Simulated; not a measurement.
This script drives the program, Python API.

The script reads `ge2h4o.xyz`:
```text
7

O    -0.65810   -0.61270    0.79250
Ge   -0.76340   -0.09700   -0.94320
Ge    0.87050    0.21090    0.74340
H    -0.53650   -1.33250   -1.85170
H    -1.76250    1.06070   -1.16740
H     0.86530    1.56370    1.53690
H     2.04600   -0.86110    0.84380
```

`ge2h4o.py`:
```python
"""Atomisation energy of Ge2H4O at the given geometry."""

from collections import Counter

import dft as az

BASIS_SET = "def2-SVP"
LEVEL = "CCSD(T)"


def total_energy(molecule, charge=0, unpaired=0):
    calc = molecule.calculation().basis(gaussian=BASIS_SET).correlation(LEVEL)
    if charge:
        calc = calc.charge(charge)
    if unpaired:
        calc = calc.spin("collinear", total=unpaired)
    return calc.run(threads=1, pin="off").report["free_energy_ev"]


def main() -> None:
    mol = az.Crystal.molecule_from_extxyz("ge2h4o.xyz")

    # unpaired electrons of the ground-state atoms
    unpaired = {"O": 2, "Ge": 2, "H": 1}
    counts = Counter(site.symbol for site in mol.cartesian_sites)
    atom_energy = {s: total_energy(az.Crystal.molecule().atom(s, (0, 0, 0)), 0, unpaired[s]) for s in counts}
    whole = total_energy(mol, 0, 0)
    for s, e in atom_energy.items():
        print(f"{s:2s} x{counts[s]}  {e:14.5f} eV")
    print(f"Ge2H4O: {whole:.5f} eV")
    split = sum(counts[s] * e for s, e in atom_energy.items()) - whole
    print(f"atomisation energy (no zero-point term): {96.485332 * split:.1f} kJ/mol, {split / sum(counts.values()):.3f} eV an atom")


if __name__ == "__main__":
    main()
```

It is started by `python ge2h4o.py`. Estimate its wall time and peak memory on 1 thread of Arm Neoverse V1, on a shared host.

It took about 18 s, with a peak of 0.41 GiB, for 4 runs of the engine.

```console
$ python ge2h4o.py
O  x1     -2036.43128 eV
Ge x2    -56470.13173 eV
H  x4       -13.58606 eV
Ge2H4O: -115048.86668 eV
atomisation energy (no zero-point term): 1720.1 kJ/mol, 2.547 eV an atom
```

1720.1 kJ/mol from the electronic energies, without the zero-point term.

Total energies depend on the basis set; only differences at equal settings carry meaning. The geometry is a force-field or estimated start, not a minimum of this method, and the basis set is short of its limit. All parts are taken at fixed geometry, without zero-point energy. In double-zeta sets correlated atomisation energies come out some 10 to 15 % low.
